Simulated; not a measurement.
# AlPO: the cost of one run

Program: an electronic-structure code. Level of theory: DFT PBE+D3(BJ), scalar-relativistic, plane waves, PAW. These are calculated values, not measurements.

### Step 1. The starting structure

Symmetry: P3m1, No. 156, trigonal system. The conventional cell has a = 2.837 Å, b = 2.837 Å, c = 5.967 Å, α = 90.00°, β = 90.00°, γ = 120.00°. Around Al (site symmetry 3m) lie 3 O at 1.79 Å. Around P (site symmetry 3m) lie 3 Al at 2.69 Å. Around O (site symmetry 3m) lie 3 Al at 1.79 Å.

Structure file:

```cif
data_structure
_symmetry_space_group_name_H-M 'P 1'
_symmetry_Int_Tables_number 1
_cell_length_a 2.8371
_cell_length_b 2.8371
_cell_length_c 5.9674
_cell_angle_alpha 90.000
_cell_angle_beta 90.000
_cell_angle_gamma 120.000
_cell_volume 41.60
loop_
_atom_site_label
_atom_site_type_symbol
_atom_site_fract_x
_atom_site_fract_y
_atom_site_fract_z
_atom_site_occupancy
Al1 Al 0.66667 0.33333 0.64015 1
P1 P 0.00000 0.00000 0.99673 1
O1 O 0.33333 0.66667 0.51911 1
```

It is the end of an earlier relaxation with the same method, from a generated guess; it needn't be the stable form of this composition. At a tolerance of 0.05 Å it has space group P3m1 (No. 156); it has 13.87 Å³/atom, an uncorrected energy of -1.40 eV/atom over the elements.

### Step 2. Static run: bands, density of states and charges

Input file input.yaml:

```yaml
crystal:
  lattice:
    - [2.8371394773, 0.0, 0.0]
    - [-1.4185697386, 2.4570348614, 0.0]
    - [0.0, 0.0, 5.9674137815]
  atoms:
    - { symbol: Al, position: [0.6666666667, 0.3333333333, 0.6401539276] }
    - { symbol: P, position: [0.0, 0.0, 0.9967347455] }
    - { symbol: O, position: [0.3333333333, 0.6666666667, 0.519108597] }
basis:
  ecutwfc: 420
kpoints:
  mp_grid: { grid: [18, 18, 8] }
  band_path:
    path:
      - [[0.0, 0.0, 0.0], [0.5, 0.0, 0.0], [0.33333333, 0.33333333, 0.0], [0.0, 0.0, 0.0], [0.0, 0.0, 0.5], [0.5, 0.0, 0.5], [0.33333333, 0.33333333, 0.5], [0.0, 0.0, 0.5]]
      - [[0.5, 0.0, 0.5], [0.5, 0.0, 0.0]]
      - [[0.33333333, 0.33333333, 0.5], [0.33333333, 0.33333333, 0.0]]
    npoints: 14
hamiltonian:
  xc: pbe
  dispersion: d3bj
scf:
  occupations: { method: gaussian, width: 0.1 }
  n_extra_bands: 7
output:
  forces: true
  stress: true
  eigenvalues: true
  populations: true
  dos: { projected: true, de: 0.02, nscf_kmesh: { grid: [22, 22, 10] } }
  bader: true
```

Command:

```sh
dft run input.yaml --threads 1 --pin off --max-ram 2048MiB --backend cpu --events-out ev --progress --plain --runs-dir out
```

Q: Estimate wall time and peak memory on 1 thread of Arm Neoverse V1, shared host.

About 67 s, with a peak of 0.44 GiB.
